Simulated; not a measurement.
**BeTeS3: what a guessed cell relaxes into**

Where does this trial cell of BeTeS3 go when cell and atoms are let free?

Computed with an electronic-structure code (DFT PBE, scalar-relativistic, plane waves, PAW, unless a step's input says otherwise).

1 further run of the same task is left out (it didn't finish).

**1. The system as given**

Symmetry: Cmmm, No. 65, orthorhombic system. The conventional cell has a = 6.632 Å, b = 6.722 Å, c = 4.449 Å, α = 90.00°, β = 90.00°, γ = 90.00°. Be (site symmetry mmm) has 6 S at 2.22 to 2.36 Å as nearest neighbours. Te (site symmetry mmm) is surrounded by 12 S at 3.24 to 3.36 Å. S (site symmetry 2/m) has 2 Be at 2.36 Å as nearest neighbours. Around S (site symmetry mmm) lie 2 Be at 2.22 Å.

Coordinates:

```cif
data_structure
_symmetry_space_group_name_H-M 'Cmmm'
_symmetry_Int_Tables_number 65
_cell_length_a 6.6321
_cell_length_b 6.7222
_cell_length_c 4.4493
_cell_angle_alpha 90.000
_cell_angle_beta 90.000
_cell_angle_gamma 90.000
_cell_volume 198.36
loop_
_atom_site_label
_atom_site_type_symbol
_atom_site_symmetry_multiplicity
_atom_site_Wyckoff_symbol
_atom_site_fract_x
_atom_site_fract_y
_atom_site_fract_z
_atom_site_occupancy
Be1 Be 2 b 0.50000 0.00000 0.00000 1
Te1 Te 2 d 0.00000 0.00000 0.50000 1
S1 S 4 e 0.25000 0.75000 0.00000 1
S2 S 2 c 0.50000 0.00000 0.50000 1
```

The cell is invented: species swapped into a database cell of KAgF3 (Cmmm, No. 65), with Te on the K sites, Be on the Ag sites and S on the F sites. Its size is a rough estimate.

**2. Probe: one point on a coarse mesh**

Contents of input.yaml:

```yaml
crystal:
  lattice:
    - [3.31606786, -3.36109697, 0.0]
    - [3.31606786, 3.36109697, 0.0]
    - [0.0, 0.0, 4.44929914]
  atoms:
    - { symbol: Be, position: [0.5, 0.5, 0.0] }
    - { symbol: Te, position: [0.0, 0.0, 0.5] }
    - { symbol: S, position: [0.5, 0.0, 0.0] }
    - { symbol: S, position: [0.0, 0.5, 0.0] }
    - { symbol: S, position: [0.5, 0.5, 0.5] }
basis:
  ecutwfc: 420
kpoints:
  mp_grid: { grid: [4, 4, 4] }
hamiltonian:
  xc: pbe
scf:
  occupations: { method: gaussian, width: 0.1 }
  lower_state_search: "off"
output:
  forces: true
  stress: true
  eigenvalues: true
```

Command:

```bash
> dft run input.yaml --threads 1 --pin off --max-ram 2560MiB --backend cpu --events-out ev --progress --plain --runs-dir out
```

Log (excerpt; [...] marks lines left out):

```text
Warning: RAYON_NUM_THREADS=1 ignored (pool sized by the plan → 1); use --threads N
[...]
Pseudopotentials: kind: paw
Pseudopotential: Be, paw, valence charge 2, recommended cutoff 420 eV (normal), Be.paw
Pseudopotential: Te, paw, valence charge 16, recommended cutoff 420 eV (normal), Te.paw
Pseudopotential: S, paw, valence charge 6, recommended cutoff 420 eV (normal), S.paw
Functional definition: PBE
[...]
Crystal: 5 atoms, lattice volume = 99.180 Å³
Basis set: ecut = 420 eV, 1927 PW (Γ), exchange–correlation on 64×64×60 points (8 copies of the dense FFT grid, shifted against one another)
Bands: 23, of which v1, the nominal top of the filled ones, is band 18 counted from 1 (17 counted from 0)
Symmetry: 8 space group operations
Space group: Cmmm (ITA 65), of the structure as read, at distance tolerance 4.6e-5 Å
k-points: 21 of 64
[...]
SCF iter   1: F=—  HF=-9777.221073 eV  |F-HF|=—  |Δ(HF+E_count)|=         —  Δρ=3.62e-3  dr2=1.49e-2  ethr=1.77e-3  ⟨swp⟩=8.3  Hψ=2558  notcnv=0
[...]
SCF iter   6: F=-9777.218814 eV  HF=-9777.218814 eV  |F-HF|=3.92e-9  |Δ(HF+E_count)|=   3.52e-7  Δρ=5.06e-6  dr2=4.54e-8  ethr=2.78e-10  ⟨swp⟩=7.9  Hψ=2337  notcnv=0
[...]
SCF converged after 6 iterations
Free energy (F): -9777.218814 eV
[...]
E sigma→0 (E₀):  -9777.201775 eV
Entropy (-TS):   -0.034078 eV (-6.816 meV/atom)
Fermi energy:    6.869835 eV
[...]
--- Forces (eV/Å), atoms counted from 1 ---
  atom   1  Be     0.00000000     0.00000000     0.00000000
  atom   2  Te    -0.00000000     0.00000000     0.00000000
  atom   3  S     -0.00000000    -0.00000000     0.00000000
  atom   4  S      0.00000000     0.00000000     0.00000000
  atom   5  S     -0.00000000     0.00000000     0.00000000
[...]
--- Stress (GPa, compression-positive) ---
       -8.470954       0.000000       0.000000
        0.000000      -8.795264       0.000000
        0.000000       0.000000      -7.326980
  P = ⅓ Tr σ = -8.1977 GPa (-81.977 kbar)
--- Band table (eV; the first three rows and the last of 21) ---
  k-point 0: bands = ["-30.7759", "-30.7752", "-30.7673", "-30.7662", "-30.7646", "-7.0799", "-4.2192", "-4.0892", "-3.0342", "1.7982", "1.8023", "1.9396", "5.2344", "5.2353", "5.4164", "6.0244", "6.2196", "6.2442", "8.9062", "8.9545", "9.0338", "9.2459", "11.8868"]
[...]
```

Wall time 3.1 s (1 thread of Arm Neoverse V1, shared host); peak memory 0.34 GiB.

Read-out: pressure -8.2 GPa, largest force 0.00 eV/Å, gap on this mesh none (metal). A cheap, loose relaxation comes first.

**3. Rough relaxation on the coarse mesh**

Changes to input.yaml since step 2:

```diff
@@ -24 +24,6 @@
   eigenvalues: true
+relax:
+  adjacent_minimum: "off"
+  f_tol: 0.04
+  max_steps: 70
+  cell: { stress_tol: 0.4 }
```

Command:

```bash
> dft run input.yaml --threads 1 --pin off --max-ram 2560MiB --backend cpu --events-out ev --progress --plain --runs-dir out
```

Log:

```text
Warning: RAYON_NUM_THREADS=1 ignored (pool sized by the plan → 1); use --threads N
Engine: dft, aarch64-unknown-linux-gnu
[... 5 set-up lines as earlier in the session ...]
  parameter kappa = 0.804
  parameter beta = 0.06672455060314922
  exchange = pbe_x(kappa = kappa, mu = beta*pi^2/3)
  correlation = pbe_c(beta = beta)
Crystal: 5 atoms, lattice volume = 99.180 Å³
Basis set: ecut = 420 eV, 1927 PW (Γ), exchange–correlation on 64×64×60 points (8 copies of the dense FFT grid, shifted against one another)
Bands: 23, of which v1, the nominal top of the filled ones, is band 18 counted from 1 (17 counted from 0)
[... 2 set-up lines as earlier in the session ...]
k-points: 21 of 64
Non-local potential: Be, projectors of the file, l = 0: 2, l = 1: 2, l = 2: 1
Non-local potential: Te, projectors of the file, l = 0: 2, l = 1: 2, l = 2: 2, l = 3: 2
Non-local potential: S, projectors of the file, l = 0: 2, l = 1: 2, l = 2: 2
PAW form: soft (Blöchl's): semilocal exchange-correlation on the pseudo side does not see the compensation charge
PAW one-centre angular grid: Be, 110 points (default); XC on 64 Gauss nodes
PAW one-centre angular grid: Te, 590 points (default); XC on 64 Gauss nodes
PAW one-centre angular grid: S, 110 points (default); XC on 64 Gauss nodes
Initial density: superposition of atomic densities (neutral atoms: chi_scale 0, normalization atom), corrected by the library's trained network
Initial wavefunctions: pseudopotential atomic-orbital guess
Functional: x = pbe(κ = 0.804, μ = 0.2195149727645171), c = pbe(β = 0.06672455060314922)
SCF iter   1: F=—  HF=-9777.221073 eV  |F-HF|=—  |Δ(HF+E_count)|=         —  Δρ=3.62e-3  dr2=1.49e-2  ethr=1.77e-3  ⟨swp⟩=8.3  Hψ=2558  notcnv=0
preconditioner: auto → Kerker (q_TF=auto, 2.304 Å⁻¹)  [metal: Δε(μ)=0.016 eV  Ē_g=8.008 eV  σ=0.100 eV  W_gap=0.09  n_scr=18 (ndim 8)  ℏωp=19.0 eV  f_vac=0.000  D(μ)=6.67/eV (n_scr^D=80)]
SCF iter   2: F=—  HF=-9777.219131 eV  |F-HF|=—  |Δ(HF+E_count)|=   1.94e-3  Δρ=1.65e-3  dr2=3.99e-3  ethr=4.13e-5  ⟨swp⟩=1.4  Hψ=686  notcnv=0
SCF iter   3: F=—  HF=-9777.218559 eV  |F-HF|=—  |Δ(HF+E_count)|=   5.72e-4  Δρ=2.81e-4  dr2=1.37e-4  ethr=1.11e-5  ⟨swp⟩=2.4  Hψ=711  notcnv=0
SCF iter   4: F=—  HF=-9777.218546 eV  |F-HF|=—  |Δ(HF+E_count)|=   1.37e-5  Δρ=5.77e-5  dr2=8.63e-6  ethr=3.80e-7  ⟨swp⟩=1.2  Hψ=519  notcnv=0
SCF iter   5: F=—  HF=-9777.218813 eV  |F-HF|=—  |Δ(HF+E_count)|=   2.68e-4  Δρ=2.16e-5  dr2=5.60e-7  ethr=2.40e-8  ⟨swp⟩=2.1  Hψ=686  notcnv=0
SCF iter   6: F=-9777.218814 eV  HF=-9777.218814 eV  |F-HF|=3.92e-9  |Δ(HF+E_count)|=   3.52e-7  Δρ=5.06e-6  dr2=4.54e-8  ethr=2.78e-10  ⟨swp⟩=7.9  Hψ=2337  notcnv=0
SCF 1 converged in 6 iterations: F = -9777.218814 eV  dr2 = 4.54e-8
relax step   1: F+E_penalty+E_count = -9777.21881356 eV  Δ(F+E_penalty+E_count) = +0.000e0 eV  max|allowed force component| = 9.466e-31 eV/Å  Δτ_max = 0.0000 Å  P = -8.198 GPa  Ω = 99.180 Å³  (6 SCF iters, dr2 threshold 1.00e-7 eV, accepted)
Crystal: 5 atoms, lattice volume = 87.367 Å³
Basis set: ecut = 420 eV, 1719 PW (Γ), exchange–correlation on 64×64×60 points (8 copies of the dense FFT grid, shifted against one another)
Initial density: handed on by an earlier stage of this run
Initial wavefunctions: those handed on with the density
iter 1 solved again at ethr=4.63e-4 eV; its pass at ethr=3.10e-3 eV (dr2=1.67e-1 eV) is discarded
SCF iter   1: F=—  HF=-9777.653837 eV  |F-HF|=—  |Δ(HF+E_count)|=         —  Δρ=7.51e-3  dr2=1.68e-1  ethr=4.63e-4  ⟨swp⟩=1.0  Hψ=2801  notcnv=0
preconditioner: auto → Kerker (q_TF=auto, 2.354 Å⁻¹)  [metal: Δε(μ)=0.061 eV  Ē_g=8.613 eV  σ=0.100 eV  W_gap=0.33  n_scr=18 (ndim 8)  ℏωp=20.3 eV  f_vac=0.000  D(μ)=6.52/eV (n_scr^D=80)]
SCF iter   2: F=—  HF=-9777.632396 eV  |F-HF|=—  |Δ(HF+E_count)|=   2.14e-2  Δρ=4.53e-3  dr2=6.28e-2  ethr=4.63e-4  ⟨swp⟩=1.0  Hψ=483  notcnv=0
SCF iter   3: F=—  HF=-9777.620249 eV  |F-HF|=—  |Δ(HF+E_count)|=   1.21e-2  Δρ=9.32e-4  dr2=8.25e-4  ethr=1.74e-4  ⟨swp⟩=2.0  Hψ=679  notcnv=0
SCF iter   4: F=—  HF=-9777.620163 eV  |F-HF|=—  |Δ(HF+E_count)|=   8.61e-5  Δρ=1.48e-4  dr2=1.98e-5  ethr=2.29e-6  ⟨swp⟩=2.0  Hψ=644  notcnv=0
SCF iter   5: F=—  HF=-9777.620492 eV  |F-HF|=—  |Δ(HF+E_count)|=   3.29e-4  Δρ=5.62e-5  dr2=4.31e-6  ethr=5.49e-8  ⟨swp⟩=2.5  Hψ=747  notcnv=0
SCF iter   6: F=-9777.620493 eV  HF=-9777.620493 eV  |F-HF|=1.96e-8  |Δ(HF+E_count)|=   1.06e-6  Δρ=1.01e-5  dr2=9.37e-8  ethr=1.39e-9  ⟨swp⟩=4.9  Hψ=2340  notcnv=0
SCF 2 converged in 6 iterations: F = -9777.620493 eV  dr2 = 9.37e-8
relax step   2: F+E_penalty+E_count = -9777.62049287 eV  Δ(F+E_penalty+E_count) = -4.017e-1 eV  max|allowed force component| = 1.262e-30 eV/Å  Δτ_max = 0.0000 Å  P = -1.575 GPa  Ω = 87.367 Å³  energy of the carried Pulay correction = +1.058e-3 eV  (6 SCF iters, dr2 threshold 5.00e-7 eV, accepted)
Crystal: 5 atoms, lattice volume = 84.707 Å³
Basis set: ecut = 420 eV, 1679 PW (Γ), exchange–correlation on 64×64×60 points (8 copies of the dense FFT grid, shifted against one another)
iter 1 solved again at ethr=3.72e-5 eV; its pass at ethr=3.10e-3 eV (dr2=1.34e-2 eV) is discarded
SCF iter   1: F=—  HF=-9777.637153 eV  |F-HF|=—  |Δ(HF+E_count)|=         —  Δρ=2.33e-3  dr2=1.36e-2  ethr=3.72e-5  ⟨swp⟩=1.1  Hψ=2745  notcnv=0
preconditioner: auto → Kerker (q_TF=auto, 2.366 Å⁻¹)  [metal: Δε(μ)=0.027 eV  Ē_g=8.762 eV  σ=0.100 eV  W_gap=0.15  n_scr=18 (ndim 8)  ℏωp=20.6 eV  f_vac=0.000  D(μ)=7.49/eV (n_scr^D=80)]
SCF iter   2: F=—  HF=-9777.635611 eV  |F-HF|=—  |Δ(HF+E_count)|=   1.54e-3  Δρ=1.39e-3  dr2=4.78e-3  ethr=3.72e-5  ⟨swp⟩=1.0  Hψ=483  notcnv=0
SCF iter   3: F=—  HF=-9777.634832 eV  |F-HF|=—  |Δ(HF+E_count)|=   7.78e-4  Δρ=2.57e-4  dr2=6.05e-5  ethr=1.33e-5  ⟨swp⟩=1.1  Hψ=486  notcnv=0
SCF iter   4: F=—  HF=-9777.635126 eV  |F-HF|=—  |Δ(HF+E_count)|=   2.93e-4  Δρ=4.58e-5  dr2=2.58e-6  ethr=1.68e-7  ⟨swp⟩=2.0  Hψ=681  notcnv=0
iter 5 did not close the SCF: its close was put off for the readings that it lacked (scf_convergence_deferred on its scf_iter line)
SCF iter   5: F=-9777.635126 eV  HF=-9777.635126 eV  |F-HF|=3.27e-8  |Δ(HF+E_count)|=   2.29e-7  Δρ=1.55e-5  dr2=2.63e-7  ethr=7.16e-9  ⟨swp⟩=2.5  Hψ=791  notcnv=0
SCF iter   6: F=-9777.635126 eV  HF=-9777.635126 eV  |F-HF|=8.98e-9  |Δ(HF+E_count)|=   8.27e-8  Δρ=4.53e-6  dr2=2.47e-8  ethr=7.31e-10  ⟨swp⟩=3.1  Hψ=2111  notcnv=0
SCF 3 converged in 6 iterations: F = -9777.635126 eV  dr2 = 2.47e-8
relax step   3: F+E_penalty+E_count = -9777.63512599 eV  Δ(F+E_penalty+E_count) = -1.463e-2 eV  max|allowed force component| = 1.010e-29 eV/Å  Δτ_max = 0.0000 Å  P = +0.609 GPa  Ω = 84.707 Å³  energy of the carried Pulay correction = +1.312e-3 eV  (6 SCF iters, dr2 threshold 5.00e-7 eV, accepted)
Crystal: 5 atoms, lattice volume = 85.248 Å³
Basis set: ecut = 420 eV, 1695 PW (Γ), exchange–correlation on 64×64×60 points (8 copies of the dense FFT grid, shifted against one another)
iter 1 solved again at ethr=2.31e-6 eV; its pass at ethr=3.10e-3 eV (dr2=8.31e-4 eV) is discarded
SCF iter   1: F=—  HF=-9777.636701 eV  |F-HF|=—  |Δ(HF+E_count)|=         —  Δρ=5.76e-4  dr2=8.48e-4  ethr=2.31e-6  ⟨swp⟩=2.0  Hψ=2644  notcnv=0
preconditioner: auto → Kerker (q_TF=auto, 2.363 Å⁻¹)  [metal: Δε(μ)=0.018 eV  Ē_g=8.752 eV  σ=0.100 eV  W_gap=0.10  n_scr=18 (ndim 8)  ℏωp=20.5 eV  f_vac=0.000  D(μ)=7.71/eV (n_scr^D=84)]
SCF iter   2: F=—  HF=-9777.636602 eV  |F-HF|=—  |Δ(HF+E_count)|=   9.90e-5  Δρ=3.14e-4  dr2=2.70e-4  ethr=2.31e-6  ⟨swp⟩=1.0  Hψ=483  notcnv=0
SCF iter   3: F=—  HF=-9777.636852 eV  |F-HF|=—  |Δ(HF+E_count)|=   2.50e-4  Δρ=6.61e-5  dr2=4.77e-6  ethr=7.51e-7  ⟨swp⟩=1.0  Hψ=483  notcnv=0
iter 4 did not close the SCF: its close was put off for the readings that it lacked (scf_convergence_deferred on its scf_iter line)
SCF iter   4: F=-9777.636852 eV  HF=-9777.636852 eV  |F-HF|=1.22e-7  |Δ(HF+E_count)|=   5.71e-7  Δρ=1.21e-5  dr2=2.00e-7  ethr=1.32e-8  ⟨swp⟩=2.0  Hψ=635  notcnv=0
iter 5 did not close the SCF: its close was put off for the readings that it lacked (scf_convergence_deferred on its scf_iter line)
SCF iter   5: F=-9777.636852 eV  HF=-9777.636852 eV  |F-HF|=1.96e-9  |Δ(HF+E_count)|=   1.08e-8  Δρ=4.17e-6  dr2=1.87e-8  ethr=5.55e-10  ⟨swp⟩=2.0  Hψ=790  notcnv=0
SCF iter   6: F=-9777.636852 eV  HF=-9777.636852 eV  |F-HF|=7.64e-11  |Δ(HF+E_count)|=   2.58e-9  Δρ=1.02e-6  dr2=1.30e-9  ethr=5.19e-11  ⟨swp⟩=2.6  Hψ=1648  notcnv=0
SCF 4 converged in 6 iterations: F = -9777.636852 eV  dr2 = 1.30e-9
relax step   4: F+E_penalty+E_count = -9777.63685168 eV  Δ(F+E_penalty+E_count) = -1.726e-3 eV  max|allowed force component| = 2.272e-29 eV/Å  Δτ_max = 0.0000 Å  P = +0.096 GPa  Ω = 85.248 Å³  energy of the carried Pulay correction = +1.258e-3 eV  (6 SCF iters, dr2 threshold 5.00e-7 eV, accepted)
Basis set: ecut = 420 eV, 1695 PW (Γ), exchange–correlation on 60×60×60 points (8 copies of the dense FFT grid, shifted against one another)
Initial wavefunctions: pseudopotential atomic-orbital guess (no wavefunctions were taken with the density)
iter 1 solved again at ethr=1.52e-7 eV; its pass at ethr=3.10e-3 eV (dr2=5.49e-5 eV) is discarded
SCF iter   1: F=—  HF=-9777.635501 eV  |F-HF|=—  |Δ(HF+E_count)|=         —  Δρ=8.59e-5  dr2=8.20e-7  ethr=1.52e-7  ⟨swp⟩=3.1  Hψ=3874  notcnv=0
preconditioner: auto → Kerker (q_TF=auto, 2.363 Å⁻¹)  [metal: Δε(μ)=0.018 eV  Ē_g=8.740 eV  σ=0.100 eV  W_gap=0.10  n_scr=18 (ndim 8)  ℏωp=20.5 eV  f_vac=0.000  D(μ)=7.80/eV (n_scr^D=92)]
SCF iter   2: F=—  HF=-9777.635715 eV  |F-HF|=—  |Δ(HF+E_count)|=   2.14e-4  Δρ=4.45e-5  dr2=2.20e-7  ethr=2.28e-9  ⟨swp⟩=2.0  Hψ=860  notcnv=0
SCF iter   3: F=—  HF=-9777.635716 eV  |F-HF|=—  |Δ(HF+E_count)|=   8.24e-7  Δρ=9.12e-6  dr2=1.90e-8  ethr=6.12e-10  ⟨swp⟩=2.0  Hψ=807  notcnv=0
SCF iter   4: F=—  HF=-9777.635716 eV  |F-HF|=—  |Δ(HF+E_count)|=   2.74e-8  Δρ=1.63e-6  dr2=4.20e-9  ethr=5.29e-11  ⟨swp⟩=2.1  Hψ=695  notcnv=0
iter 5 did not close the SCF: its close was put off for the readings that it lacked (scf_convergence_deferred on its scf_iter line)
SCF iter   5: F=-9777.635716 eV  HF=-9777.635716 eV  |F-HF|=5.82e-11  |Δ(HF+E_count)|=  6.35e-10  Δρ=3.12e-7  dr2=1.08e-10  ethr=1.17e-11  ⟨swp⟩=1.0  Hψ=483  notcnv=0
SCF iter   6: F=-9777.635716 eV  HF=-9777.635716 eV  |F-HF|=7.28e-12  |Δ(HF+E_count)|=  5.46e-12  Δρ=9.12e-8  dr2=9.24e-12  ethr=1.00e-12  ⟨swp⟩=3.4  Hψ=1665  notcnv=0
SCF 5 converged in 6 iterations: F = -9777.635716 eV  dr2 = 9.24e-12
relax step   5: F+E_penalty+E_count = -9777.63571564 eV  Δ(F+E_penalty+E_count) = +1.136e-3 eV  max|allowed force component| = 1.483e-29 eV/Å  Δτ_max = 0.0000 Å  P = +0.092 GPa  Ω = 85.248 Å³  stress off target by 3.56e-1 GPa  SCF on the basis re-selected at this cell (its energy is not comparable with the rows above)  (6 SCF iters)
basis re-selected at this cell: Δ(F+E_penalty+E_count) = +1.136e-3 eV, ΔP = -0.004 GPa vs the last step (what re-selecting the basis moved, of the pressure what is left beyond the Pulay correction that the steps carried, after the strain that the cell walked since its last selection, with what the two solves' SCF thresholds leave and, on support functions, any second-order correction that the steps lacked; it is no measure of the basis error at this ecutwfc). The dense FFT grid was sized anew with the basis: this SCF ran on 30×30×30 points, the steps before it on 32×32×30, so part of this shift can come from that change (see relax.cell in the input reference). This SCF's stress stands 3.56e-1 GPa from its target on what of the cell is left free (relax.cell.stress_tol is 4.00e-1 GPa) and its largest allowed force component is 1.48e-29 eV/Å (relax.f_tol is 4.00e-2 eV/Å): within both
SCF converged after 6 iterations
Free energy (F): -9777.635716 eV
Harris-Foulkes:  -9777.635716 eV  (|F-HF|=7.28e-12)
Internal energy: -9777.596712 eV  (E = F + TS)
E sigma→0 (E₀):  -9777.616214 eV
Entropy (-TS):   -0.039004 eV (-7.801 meV/atom)
Fermi energy:    8.992010 eV
--- Per-component energies (eV) ---
  E_band       = -201.650363
  E_kinetic    = 517.828662
  E_local      = -1404.611228  (includes V_loc(G=0)·N_el)
  E_nonlocal   = -220.177441
  E_hartree    = 842.664553
  E_xc         = -433.610579
  E_vxc        = -385.118706  (∫ρ·V_xc dr)
  E_paw        = -6521.702615  (= ΣΔE_a)
  E_vpaw       = -394.900449  (= ΣTr[D̂ρ^β])
  E_aug_tail   = -0.000196  (compensation charges beyond the density's cutoff)
  E_ewald      = -2557.987868
  E_smearing   = -0.039004  (= −TS)
  E_closure    = 0.000000  (closes the sum)
  Σ components = -9777.635716   (vs F -9777.635716, Δ=0.00e0)
--- Forces (eV/Å), atoms counted from 1 ---
  atom   1  Be     0.00000000     0.00000000    -0.00000000
  atom   2  Te     0.00000000     0.00000000     0.00000000
  atom   3  S     -0.00000000     0.00000000    -0.00000000
  atom   4  S      0.00000000     0.00000000    -0.00000000
  atom   5  S      0.00000000     0.00000000    -0.00000000
  max |Σ_I F_I| component: 2.84e-29 eV/Å
--- Stress (GPa, compression-positive) ---
       -0.020857       0.000000      -0.000000
        0.000000      -0.059069       0.000000
       -0.000000       0.000000       0.355773
  P = ⅓ Tr σ = 0.0919 GPa (0.919 kbar)
--- Band table (eV; the first three rows and the last of 21) ---
  k-point 0: bands = ["-28.7307", "-28.7283", "-28.7230", "-28.7209", "-28.7207", "-6.0820", "-2.1937", "-2.1199", "-0.8610", "2.9748", "2.9751", "3.0449", "7.2465", "7.3249", "7.3468", "7.9599", "8.0021", "8.0049", "11.7468", "11.7642", "11.7698", "11.8026", "13.7963"]
  k-point 1: bands = ["-28.7306", "-28.7283", "-28.7224", "-28.7210", "-28.7208", "-5.6923", "-2.9614", "-2.1451", "-1.1497", "3.3672", "3.3691", "4.5392", "6.6202", "6.6280", "6.6999", "7.3456", "7.8876", "7.9175", "10.3654", "10.9047", "10.9325", "12.8131", "14.7727"]
  k-point 2: bands = ["-28.7306", "-28.7283", "-28.7218", "-28.7212", "-28.7210", "-4.7055", "-4.4087", "-2.0950", "-1.1758", "4.1031", "4.1139", "5.3576", "5.3760", "5.5524", "6.8570", "7.8278", "7.9012", "8.3689", "8.3977", "9.9911", "10.0242", "14.7934", "15.6433"]
  k-point 20: bands = ["-28.7293", "-28.7288", "-28.7214", "-28.7213", "-28.7212", "-3.4171", "-3.3467", "-3.3358", "-1.9081", "1.4163", "2.8758", "2.9057", "2.9063", "9.0045", "9.1227", "9.7422", "9.9117", "9.9130", "11.5768", "11.5900", "11.7580", "13.7431", "13.7471"]
--- Relaxed structure (4 steps of the walk, 4 accepted, 1 SCFs on fresh bases) ---
  F+E_penalty+E_count = -9777.63571564 eV   max|allowed force component| = 1.483e-29 eV/Å   (the final SCF, on the basis selected at the relaxed cell)
  cell:  # Å, volume = 85.2484 Å³
    - [3.1332921410564243, -3.1387050103128207, 0.0]
    - [3.1332921410564243, 3.1387050103128207, 0.0]
    - [0.0, 0.0, 4.334159152104177]
  atoms:
    - { symbol: Be, position: [0.49999999999999994, 0.49999999999999994, 0.0] }
    - { symbol: Te, position: [7.220936206201997e-36, 1.4908725942996136e-36, 0.5] }
    - { symbol: S, position: [0.49999999999999994, 0.0, 0.0] }
    - { symbol: S, position: [0.0, 0.49999999999999994, 0.0] }
    - { symbol: S, position: [0.49999999999999994, 0.49999999999999994, 0.5] }
```

Wall time 17 s (1 thread of Arm Neoverse V1, shared host); peak memory 0.36 GiB.

The steps of the relaxation:

```
step  energy from step 1 (eV/cell)  largest force component (eV/Å)  pressure (GPa)  volume (Å³)
   1                        0.0000                          0.0000           -8.20        99.18
   2                       -0.4017                          0.0000           -1.58        87.37
   3                       -0.4163                          0.0000            0.61        84.71
   4                       -0.4180                          0.0000            0.10        85.25
   5                       -0.4169                          0.0000            0.09        85.25
```

Step 1 is the start. Step 5 repeats the geometry before it on a plane-wave basis chosen anew for that cell, so its energy need not be comparable with the rows above.

Lengths and angles in the start's conventional setting:

|  | before | after | change |
| --- | --- | --- | --- |
| a (Å) | 6.632 | 6.267 | -5.5 % |
| b (Å) | 6.722 | 6.277 | -6.6 % |
| c (Å) | 4.449 | 4.334 | -2.6 % |
| volume (Å³/atom) | 19.84 | 17.05 | -14.0 % |
| shortest distance (Å) | 2.225 | 2.167 | -2.6 % |
| space group (0.01 Å) | Cmmm | Cmmm | same |

Forces and stress were held to the start's 8 operations: a distortion of lower symmetry was not tested.

[end of part 1 of 2]
